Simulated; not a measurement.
# Ta2H3: the cost of one run

Program: an electronic-structure code. Level of theory: DFT PBE, scalar-relativistic, plane waves, PAW. These are calculated values, not measurements.

3 further runs of the same task are left out: 1 that didn't finish, 2 set aside as unsound or not needed. Runs told in other sessions of the task aren't counted.

## 1. Starting point

Symmetry: P-3m1, No. 164, trigonal system. Conventional cell: a = 3.063 Å, b = 3.063 Å, c = 5.367 Å, α = 90.00°, β = 90.00°, γ = 120.00°. Ta (site symmetry 3m) is surrounded by 7 H at 1.96 to 2.17 Å. H (site symmetry 3m) has 4 Ta at 1.96 to 2.01 Å in its first shell of neighbours. Around H (site symmetry -3m) lie 6 Ta at 2.17 Å.

As a file:

```
Ta H
1.0
     3.06336    0.00000    0.00000
    -1.53168    2.65295    0.00000
     0.00000    0.00000    5.36707
Ta H
2 3
Direct
  0.66667 0.33333 0.76638
  0.33333 0.66667 0.23362
  0.66667 0.33333 0.39273
  0.33333 0.66667 0.60727
  0.00000 0.00000 0.00000
```

The cell was relaxed beforehand at this level, from a database cell with other species swapped in; it is a trial structure. At a tolerance of 0.05 Å it has space group P-3m1 (No. 164); it has 8.72 Å³/atom, an uncorrected energy of -0.09 eV/atom over the elements.

## 2. Electronic structure at the relaxed geometry

input.yaml

```yaml
crystal:
  lattice:
    - [3.0633589436, 0.0, 0.0]
    - [-1.5316794718, 2.6529466661, 0.0]
    - [0.0, 0.0, 5.3670701833]
  atoms:
    - { symbol: Ta, position: [0.6666666667, 0.3333333333, 0.7663839348] }
    - { symbol: Ta, position: [0.3333333333, 0.6666666667, 0.2336160652] }
    - { symbol: H, position: [0.6666666667, 0.3333333333, 0.3927341115] }
    - { symbol: H, position: [0.3333333333, 0.6666666667, 0.6072658885] }
    - { symbol: H, position: [0.0, 0.0, 0.0] }
basis:
  ecutwfc: 420
kpoints:
  mp_grid: { grid: [12, 12, 8] }
  band_path:
    path:
      - [[0.0, 0.0, 0.0], [0.5, 0.0, 0.0], [0.33333333, 0.33333333, 0.0], [0.0, 0.0, 0.0], [0.0, 0.0, 0.5], [0.5, 0.0, 0.5], [0.33333333, 0.33333333, 0.5], [0.0, 0.0, 0.5]]
      - [[0.5, 0.0, 0.5], [0.5, 0.0, 0.0]]
      - [[0.33333333, 0.33333333, 0.5], [0.33333333, 0.33333333, 0.0]]
    npoints: 14
hamiltonian:
  xc: pbe
scf:
  occupations: { method: gaussian, width: 0.1 }
  n_extra_bands: 12
output:
  forces: true
  stress: true
  eigenvalues: true
  populations: true
  dos: { projected: true, de: 0.02, nscf_kmesh: { grid: [15, 15, 10] } }
  bader: true
  write_density: true
  write_potential: true
  elf: true
  volumetric_format: npy
```

On the command line:

```sh
$ dft run input.yaml --threads 1 --pin off --max-ram 2560MiB --backend cpu --events-out ev --progress --plain --runs-dir out
```

What time and memory should one allow on 1 thread of Arm Neoverse V1, shared host?

About 69 s, with a peak of 0.41 GiB.
